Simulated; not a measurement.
# Hf3Te2: a trial structure relaxed, part 2 of 2

Where does Hf3Te2 go from the start given, corundum type (R-3c, No. 167)?

DFT PBE, scalar-relativistic, plane waves, PAW.

**4. The relaxation**

Contents of input.yaml:

```yaml
crystal:
  lattice:
    - [3.6470960324, 2.1056518761, 5.4238357632]
    - [-3.6470960324, 2.1056518761, 5.4238357632]
    - [0.0, -4.2113037522, 5.4238357632]
  atoms:
    - { symbol: Hf, position: [0.9894693509, 0.5105306491, 0.75] }
    - { symbol: Hf, position: [0.75, 0.9894693509, 0.5105306491] }
    - { symbol: Hf, position: [0.5105306491, 0.75, 0.9894693509] }
    - { symbol: Hf, position: [0.0105306491, 0.4894693509, 0.25] }
    - { symbol: Hf, position: [0.25, 0.0105306491, 0.4894693509] }
    - { symbol: Hf, position: [0.4894693509, 0.25, 0.0105306491] }
    - { symbol: Te, position: [0.8955475026, 0.8955475026, 0.8955475026] }
    - { symbol: Te, position: [0.6044524974, 0.6044524974, 0.6044524974] }
    - { symbol: Te, position: [0.1044524974, 0.1044524974, 0.1044524974] }
    - { symbol: Te, position: [0.3955475026, 0.3955475026, 0.3955475026] }
basis:
  ecutwfc: 420
kpoints:
  mp_grid: { grid: [6, 6, 6] }
hamiltonian:
  xc: pbe
scf:
  occupations: { method: gaussian, width: 0.1 }
output:
  forces: true
  stress: true
  eigenvalues: true
  write_density: true
  write_potential: true
  elf: true
  volumetric_format: npy
relax:
  adjacent_minimum: "off"
  f_tol: 0.01
  max_steps: 80
  cell: { stress_tol: 0.05 }
```

Command:

```console
dft run input.yaml --threads 1 --pin off --max-ram 2560MiB --backend cpu --events-out ev --progress --plain --runs-dir out
```

Output:

```text
Warning: RAYON_NUM_THREADS=1 ignored (pool sized by the plan → 1); use --threads N
Engine: dft, x86_64-unknown-linux-gnu
Pseudopotentials: kind: paw
Pseudopotential: Hf, paw, valence charge 26, recommended cutoff 420 eV (normal), Hf.paw
Pseudopotential: Te, paw, valence charge 16, recommended cutoff 420 eV (normal), Te.paw
Functional definition: PBE
  parameter kappa = 0.804
  parameter beta = 0.06672455060314922
  exchange = pbe_x(kappa = kappa, mu = beta*pi^2/3)
  correlation = pbe_c(beta = beta)
Crystal: 10 atoms, lattice volume = 249.915 Å³
Basis set: ecut = 420 eV, 4879 PW (Γ), exchange–correlation on 96×96×96 points (8 copies of the dense FFT grid, shifted against one another)
Bands: 132, of which v1, the nominal top of the filled ones, is band 110 counted from 1 (109 counted from 0)
Symmetry: 12 space group operations
Space group: R-3c (ITA 167), of the structure as read, at distance tolerance 6.3e-5 Å
k-points: 32 of 216
Non-local potential: Hf, projectors of the file, l = 0: 3, l = 1: 2, l = 2: 2, l = 3: 3
Non-local potential: Te, projectors of the file, l = 0: 2, l = 1: 2, l = 2: 2, l = 3: 2
PAW form: soft (Blöchl's): semilocal exchange-correlation on the pseudo side does not see the compensation charge
PAW one-centre angular grid: Hf, 590 points (default); XC on 64 Gauss nodes
PAW one-centre angular grid: Te, 590 points (default); XC on 64 Gauss nodes
Initial density: superposition of atomic densities (neutral atoms: chi_scale 0, normalization atom), corrected by the library's trained network
Initial wavefunctions: pseudopotential atomic-orbital guess
Functional: x = pbe(κ = 0.804, μ = 0.2195149727645171), c = pbe(β = 0.06672455060314922)
SCF iter   1: F=—  HF=-122249.071869 eV  |F-HF|=—  |Δ(HF+E_count)|=         —  Δρ=5.22e-3  dr2=9.33e-2  ethr=1.77e-3  ⟨swp⟩=6.0  Hψ=14192  notcnv=0  defer=3
preconditioner: auto → Kerker (q_TF=auto, 2.671 Å⁻¹)  [metal: Δε(μ)=0.006 eV  Ē_g=11.823 eV  σ=0.100 eV  W_gap=0.03  n_scr=76 (ndim 8)  ℏωp=27.0 eV  f_vac=0.000  D(μ)=6.61/eV (n_scr^D=56)]
SCF iter   2: F=—  HF=-122249.061142 eV  |F-HF|=—  |Δ(HF+E_count)|=   1.07e-2  Δρ=3.36e-3  dr2=4.02e-2  ethr=4.24e-5  ⟨swp⟩=2.0  Hψ=5153  notcnv=0  defer=9
SCF iter   3: F=—  HF=-122249.054228 eV  |F-HF|=—  |Δ(HF+E_count)|=   6.91e-3  Δρ=5.33e-4  dr2=7.64e-4  ethr=1.83e-5  ⟨swp⟩=2.0  Hψ=5906  notcnv=0  defer=9
SCF iter   4: F=—  HF=-122249.054056 eV  |F-HF|=—  |Δ(HF+E_count)|=   1.72e-4  Δρ=3.81e-4  dr2=3.65e-4  ethr=3.47e-7  ⟨swp⟩=2.0  Hψ=7326  notcnv=0  defer=9
SCF iter   5: F=—  HF=-122249.053914 eV  |F-HF|=—  |Δ(HF+E_count)|=   1.43e-4  Δρ=1.48e-4  dr2=6.36e-5  ethr=1.66e-7  ⟨swp⟩=2.0  Hψ=6489  notcnv=0  defer=9
SCF iter   6: F=—  HF=-122249.053741 eV  |F-HF|=—  |Δ(HF+E_count)|=   1.73e-4  Δρ=4.74e-5  dr2=6.69e-6  ethr=2.89e-8  ⟨swp⟩=3.0  Hψ=7451  notcnv=0  defer=9
SCF iter   7: F=—  HF=-122249.053741 eV  |F-HF|=—  |Δ(HF+E_count)|=   7.57e-7  Δρ=1.29e-5  dr2=4.77e-7  ethr=3.04e-9  ⟨swp⟩=2.0  Hψ=7316  notcnv=0  defer=9
SCF iter   8: F=—  HF=-122249.053741 eV  |F-HF|=—  |Δ(HF+E_count)|=   1.22e-7  Δρ=3.60e-6  dr2=3.54e-8  ethr=4.55e-11  ⟨swp⟩=14.1  Hψ=33821  notcnv=0
SCF iter   9: F=-122249.053741 eV  HF=-122249.053741 eV  |F-HF|=2.63e-9  |Δ(HF+E_count)|=   2.87e-9  Δρ=1.39e-6  dr2=6.07e-9  ethr=1.61e-11  ⟨swp⟩=7.5  Hψ=25883  notcnv=0
SCF 1 converged in 9 iterations: F = -122249.053741 eV  dr2 = 6.07e-9
relax step   1: F+E_penalty+E_count = -122249.05374139 eV  Δ(F+E_penalty+E_count) = +0.000e0 eV  max|allowed force component| = 8.283e-2 eV/Å  Δτ_max = 0.0000 Å  P = +0.120 GPa  Ω = 249.915 Å³  (9 SCF iters, dr2 threshold 1.00e-7 eV, accepted)
[... 14 lines left out ...]
relax step   2: F+E_penalty+E_count = -122249.04935586 eV  Δ(F+E_penalty+E_count) = +4.386e-3 eV  max|allowed force component| = 1.443e-1 eV/Å  Δτ_max = 0.0171 Å  P = -0.128 GPa  Ω = 251.895 Å³  energy of the carried Pulay correction = -4.349e-4 eV  (7 SCF iters, dr2 threshold 4.29e-7 eV, rejected (line search))
[... 15 lines left out ...]
relax step   3: F+E_penalty+E_count = -122249.05612349 eV  Δ(F+E_penalty+E_count) = -2.382e-3 eV  max|allowed force component| = 3.204e-3 eV/Å  Δτ_max = 0.0071 Å  P = +0.004 GPa  Ω = 250.692 Å³  energy of the carried Pulay correction = -1.712e-4 eV  (10 SCF iters, accepted)
[... 8 lines left out ...]
relax step   4: F+E_penalty+E_count = -122249.05629393 eV  Δ(F+E_penalty+E_count) = -1.704e-4 eV  max|allowed force component| = 3.194e-3 eV/Å  Δτ_max = 0.0000 Å  P = +0.004 GPa  Ω = 250.692 Å³  stress off target by 2.30e-2 GPa  SCF on the basis re-selected at this cell (its energy is not comparable with the rows above)  (4 SCF iters)
basis re-selected at this cell: Δ(F+E_penalty+E_count) = -1.704e-4 eV, ΔP = -0.000 GPa vs the last step (what re-selecting the basis moved, of the pressure what is left beyond the Pulay correction that the steps carried, after the strain that the cell walked since its last selection, with what the two solves' SCF thresholds leave and, on support functions, any second-order correction that the steps lacked; it is no measure of the basis error at this ecutwfc). This SCF's stress stands 2.30e-2 GPa from its target on what of the cell is left free (relax.cell.stress_tol is 5.00e-2 GPa) and its largest allowed force component is 3.19e-3 eV/Å (relax.f_tol is 1.00e-2 eV/Å): within both
SCF converged after 4 iterations
Free energy (F): -122249.056294 eV
Harris-Foulkes:  -122249.056294 eV  (|F-HF|=5.82e-11)
Internal energy: -122249.023110 eV  (E = F + TS)
E sigma→0 (E₀):  -122249.039702 eV
Entropy (-TS):   -0.033183 eV (-3.318 meV/atom)
Fermi energy:    16.100257 eV
--- Per-component energies (eV) ---
  E_band       = -1069.107600
  E_kinetic    = 3269.435886
  E_local      = -39616.917561  (includes V_loc(G=0)·N_el)
  E_nonlocal   = -8709.149579
  E_hartree    = 19486.739009
  E_xc         = -2296.004400
  E_vxc        = -2013.344980  (∫ρ·V_xc dr)
  E_paw        = -60212.109508  (= ΣΔE_a)
  E_vpaw       = 7027.393176  (= ΣTr[D̂ρ^β])
  E_aug_tail   = -0.000764  (compensation charges beyond the density's cutoff)
  E_ewald      = -34171.016193
  E_smearing   = -0.033183  (= −TS)
  E_closure    = 0.000000  (closes the sum)
  Σ components = -122249.056294   (vs F -122249.056294, Δ=0.00e0)
--- Forces (eV/Å), atoms counted from 1 ---
  atom   1  Hf     0.00155143     0.00000000     0.00000000
  atom   2  Hf    -0.00077572     0.00134358    -0.00000000
  atom   3  Hf    -0.00077572    -0.00134358     0.00000000
  atom   4  Hf    -0.00155143    -0.00000000    -0.00000000
  atom   5  Hf     0.00077572    -0.00134358     0.00000000
  atom   6  Hf     0.00077572     0.00134358    -0.00000000
  atom   7  Te    -0.00000000    -0.00000000     0.00319364
  atom   8  Te    -0.00000000     0.00000000    -0.00319364
  atom   9  Te     0.00000000     0.00000000    -0.00319364
  atom  10  Te     0.00000000    -0.00000000     0.00319364
  max |Σ_I F_I| component: 1.17e-17 eV/Å
--- Stress (GPa, compression-positive) ---
       -0.005223       0.000000       0.000000
        0.000000      -0.005223       0.000000
        0.000000       0.000000       0.023018
  P = ⅓ Tr σ = 0.0042 GPa (0.042 kbar)
--- Band table (eV; the first three rows and the last of 32) ---
  k-point 0: bands = ["-46.1433", "-46.1351", "-46.1132", "-46.1132", "-46.1076", "-46.1076", "-21.6024", "-21.5999", "-21.5928", "-21.5928", "-21.5923", "-21.5923", "-21.5922", "-21.5922", "-21.5907", "-21.5907", "-21.5867", "-21.5854", "-21.5742", "-21.5742", "-21.5735", "-21.5735", "-21.5734", "-21.5734", "-21.5721", "-21.5721", "-15.0946", "-15.0436", "-14.9655", "-14.9357", "-14.9357", "-14.9252", "-14.9252", "-14.8485", "-14.8485", "-14.8408", "-14.7335", "-14.7335", "-14.7191", "-14.6334", "-14.6174", "-14.6174", "-14.6050", "-14.6050", "2.8131", "3.6874", "3.7877", "3.8312", "3.8701", "3.8701", "3.8735", "3.8736", "3.8736", "3.8751", "3.8764", "3.8787", "3.8787", "3.8791", "3.8791", "3.8815", "3.8832", "3.8832", "3.8857", "3.8857", "3.8893", "3.8945", "3.8945", "3.8954", "3.8954", "3.8969", "3.9022", "3.9022", "3.9026", "3.9050", "3.9051", "3.9051", "3.9150", "3.9150", "3.9186", "3.9186", "3.9212", "3.9296", "3.9297", "3.9297", "3.9313", "3.9315", "3.9315", "4.0591", "4.1984", "4.3278", "10.9768", "10.9768", "10.9885", "11.0477", "11.0477", "11.2332", "11.6027", "11.7725", "11.7725", "12.3120", "12.3120", "12.7914", "14.6014", "14.6014", "14.9180", "15.5545", "15.7292", "15.7292", "15.8510", "15.8510", "15.9347", "16.0946", "16.0946", "16.6142", "16.6307", "17.9210", "17.9979", "17.9979", "18.0514", "18.0514", "18.4513", "18.4513", "18.8708", "18.8708", "19.3520", "19.6553", "19.6553", "20.3272", "20.5182", "20.6985", "20.8759", "20.8759"]
[... 3 lines left out ...]
--- Relaxed structure (3 steps of the walk, 2 accepted, 1 SCFs on fresh bases) ---
  F+E_penalty+E_count = -122249.05629393 eV   max|allowed force component| = 3.194e-3 eV/Å   (the final SCF, on the basis selected at the relaxed cell)
  cell:  # Å, volume = 250.6925 Å³
    - [3.6466258859540894, 2.105380436889451, 5.442121450385309]
    - [-3.6466258859540894, 2.105380436889451, 5.442121450385309]
    - [0.0, -4.210760873778901, 5.442121450385309]
  atoms:
    - { symbol: Hf, position: [0.9884925519876914, 0.5115074480123086, 0.7500000000000001] }
    - { symbol: Hf, position: [0.75, 0.9884925519876915, 0.5115074480123087] }
    - { symbol: Hf, position: [0.5115074480123087, 0.75, 0.9884925519876915] }
    - { symbol: Hf, position: [0.011507448012308658, 0.48849255198769137, 0.25] }
    - { symbol: Hf, position: [0.25, 0.011507448012308602, 0.4884925519876914] }
    - { symbol: Hf, position: [0.48849255198769137, 0.24999999999999997, 0.011507448012308574] }
    - { symbol: Te, position: [0.8954232212529748, 0.8954232212529748, 0.8954232212529749] }
    - { symbol: Te, position: [0.6045767787470252, 0.6045767787470252, 0.6045767787470251] }
    - { symbol: Te, position: [0.10457677874702512, 0.10457677874702512, 0.10457677874702513] }
    - { symbol: Te, position: [0.3954232212529749, 0.3954232212529749, 0.3954232212529749] }
```

It took 3.8 min on 1 thread of an x86-64 CPU, shared host; peak memory 1.2 GiB.

Relaxation path:

```csv
step,energy from step 1 (eV/cell),largest force component (eV/Å),pressure (GPa),volume (Å³)
1,0.0000,0.0828,0.12,249.91
2,0.0044,0.1443,-0.13,251.90
3,-0.0024,0.0032,0.00,250.69
4,-0.0026,0.0032,0.00,250.69
```

Step 1 is the start. Step 4 repeats the geometry before it on a plane-wave basis chosen anew for that cell, so its energy need not be comparable with the rows above. Step 2 was tried and not accepted.

Lengths and angles in the start's conventional setting:

|  | before | after | change |
| --- | --- | --- | --- |
| a (Å) | 7.294 | 7.293 | 0.0 % |
| b (Å) | 7.294 | 7.293 | 0.0 % |
| c (Å) | 16.272 | 16.326 | +0.3 % |
| volume (Å³/atom) | 24.99 | 25.07 | +0.3 % |
| shortest distance (Å) | 2.857 | 2.862 | +0.2 % |
| space group (0.01 Å) | R-3c | R-3c | same |

The run keeps the 12 symmetry operations of the start, so it could not have lowered the symmetry.

The maps below are laid out on this run's own conventional cell (a, b, c = 7.293, 7.293, 16.326 Å).

Density in a lattice plane of the grid's cell (edges 7.29 and 16.33 Å, at 0.000 of the third edge), which holds Hf and Te.

Ten even steps from '0' (0.06 e/Å³) to '9' (24.93 e/Å³):
```
0000000000
6000002000
0000000000
0000000000
0096000000
0000000000
0000000000
6000001000
0000000000
0000000000
0000000000
6000100000
0000000000
0000000000
0000000690
0000000000
0000000000
6000200000
0000000000
0000000000
```
Columns run along the first of these edges and rows up along the second, over one cell in 10 and 20 even steps from the bottom left corner. Atoms in the plane (fractional): Hf at (0.24, 0.75), Hf at (0.76, 0.25), Te at (0.00, 0.90), Te at (0.00, 0.60), Te at (0.00, 0.10), Te at (0.00, 0.40).

ELF in the same plane.

Ten even steps from '0' (0.09) to '9' (0.83):
```
5622305237
1351208444
3532400055
6153001554
8299000343
6153001554
3532400055
2351208444
5622305237
0011232110
5732503226
2444802153
3550004235
6455100351
8343000992
6455100351
3550004235
1444802153
5732503226
0011232110
```
Columns run along the first of these edges and rows up along the second, over one cell in 10 and 20 even steps from the bottom left corner. Atoms in the plane (fractional): Hf at (0.24, 0.75), Hf at (0.76, 0.25), Te at (0.00, 0.90), Te at (0.00, 0.60), Te at (0.00, 0.10), Te at (0.00, 0.40).

Both are smooth fields of the valence electrons: close to the nuclei they are not physical.

The highest ELF values outside the cores: 0.69 beside Te, off the lines to its neighbours, 1.3 Å from Te; 0.68 between the atoms, 1.7 Å from Hf.

**5. A run with other settings**

Contents of input.yaml:

```yaml
crystal:
  lattice:
    - [3.646625886, 2.1053804369, 5.4421214504]
    - [-3.646625886, 2.1053804369, 5.4421214504]
    - [0.0, -4.2107608738, 5.4421214504]
  atoms:
    - { symbol: Hf, position: [0.988492552, 0.511507448, 0.75] }
    - { symbol: Hf, position: [0.75, 0.988492552, 0.511507448] }
    - { symbol: Hf, position: [0.511507448, 0.75, 0.988492552] }
    - { symbol: Hf, position: [0.011507448, 0.488492552, 0.25] }
    - { symbol: Hf, position: [0.25, 0.011507448, 0.488492552] }
    - { symbol: Hf, position: [0.488492552, 0.25, 0.011507448] }
    - { symbol: Te, position: [0.8954232213, 0.8954232213, 0.8954232213] }
    - { symbol: Te, position: [0.6045767787, 0.6045767787, 0.6045767787] }
    - { symbol: Te, position: [0.1045767787, 0.1045767787, 0.1045767787] }
    - { symbol: Te, position: [0.3954232213, 0.3954232213, 0.3954232213] }
basis:
  ecutwfc: 420
kpoints:
  mp_grid: { grid: [6, 6, 6] }
hamiltonian:
  xc: pbe
scf:
  occupations: { method: gaussian, width: 2.0 }
  max_iter: 50
output:
  forces: true
  eigenvalues: true
  stress: true
```

Command:

```console
dft run input.yaml --threads 1 --pin off --max-ram 2560MiB --backend cpu --events-out ev --progress --plain --runs-dir out
```

Output, cut to the lines that bear on the results:

```text
Warning: RAYON_NUM_THREADS=1 ignored (pool sized by the plan → 1); use --threads N
band count auto-derived: 162 (N_el = 220.0; filled up to band 110; 132 by the electrons, moments and atoms)
[...]
Pseudopotentials: kind: paw
Pseudopotential: Hf, paw, valence charge 26, recommended cutoff 420 eV (normal), Hf.paw
Pseudopotential: Te, paw, valence charge 16, recommended cutoff 420 eV (normal), Te.paw
Functional definition: PBE
[...]
Crystal: 10 atoms, lattice volume = 250.692 Å³
Basis set: ecut = 420 eV, 4891 PW (Γ), exchange–correlation on 96×96×96 points (8 copies of the dense FFT grid, shifted against one another)
Bands: 162, of which v1, the nominal top of the filled ones, is band 110 counted from 1 (109 counted from 0)
Symmetry: 12 space group operations
Space group: R-3c (ITA 167), of the structure as read, at distance tolerance 6.3e-5 Å
k-points: 32 of 216
[...]
SCF converged after 9 iterations
Free energy (F): -122257.450234 eV
[...]
E sigma→0 (E₀):  -122249.233164 eV
Entropy (-TS):   -16.434141 eV (-1643.414 meV/atom)
Fermi energy:    16.179153 eV
[...]
--- Forces (eV/Å), atoms counted from 1 ---
  atom   1  Hf     0.53522659    -0.00000000    -0.00000000
  atom   2  Hf    -0.26761330     0.46351983    -0.00000000
  atom   3  Hf    -0.26761330    -0.46351983    -0.00000000
  atom   4  Hf    -0.53522659     0.00000000     0.00000000
  atom   5  Hf     0.26761330    -0.46351983    -0.00000000
  atom   6  Hf     0.26761330     0.46351983    -0.00000000
  atom   7  Te     0.00000000    -0.00000000     0.19199623
  atom   8  Te     0.00000000     0.00000000    -0.19199623
[...]
--- Stress (GPa, compression-positive) ---
        7.441906       0.000000       0.000000
        0.000000       7.441906       0.000000
       -0.000000       0.000000       3.353882
  P = ⅓ Tr σ = 6.0792 GPa (60.792 kbar)
--- Band table (eV; the first three rows and the last of 32) ---
[...]
```

It took 59 s on 1 thread of an x86-64 CPU, shared host; peak memory 1.3 GiB.

**6. Checking the result**

The run converged and reported no error. Convergence says nothing about whether the input makes sense.

Look at the input: scf.occupations.width is 2.0. Occupations are smeared over electronvolts, wider than many features of the bands.

The way back: set scf.occupations.width to 0.1.

```tsv
run	ending	energy change	pressure (GPa)	gap (eV)	force (eV/Å)	cycles	time
step 4	converged	0	0.0	0.00	0.00	-	3.8 min
altered	converged	-19.3 meV/atom (σ→0)	6.1	0.00	0.54	9	59 s
```

Changing the smearing moves the energy by -19.3 meV/atom (σ→0 values), and the pressure goes from 0.0 to 6.1 GPa and the largest force goes from 0.00 to 0.54 eV/Å.

**7. Results**

This closing draws on all 2 parts. Changes of volume or cell count from the first structure of part 1.

Formation energies count from the elements, computed with the same settings in runs not shown here.

| quantity | value |
| --- | --- |
| cell (conventional) | a = 7.293 Å, b = 7.293 Å, c = 16.326 Å, α = 90.00°, β = 90.00°, γ = 120.00° |
| space group | R-3c (No. 167) |
| volume | 25.07 Å³/atom |
| gap on the mesh | none (metal) |
| formation energy from the elements | -0.104 eV/atom |

**Reading.** The space group stayed R-3c, and from the first guess the volume went from 25.65 to 25.07 Å³/atom. With -0.10 eV/atom it lies under the elements, which doesn't yet make it stable against other compounds of them. Spin-orbit coupling is left out for Hf, Te.
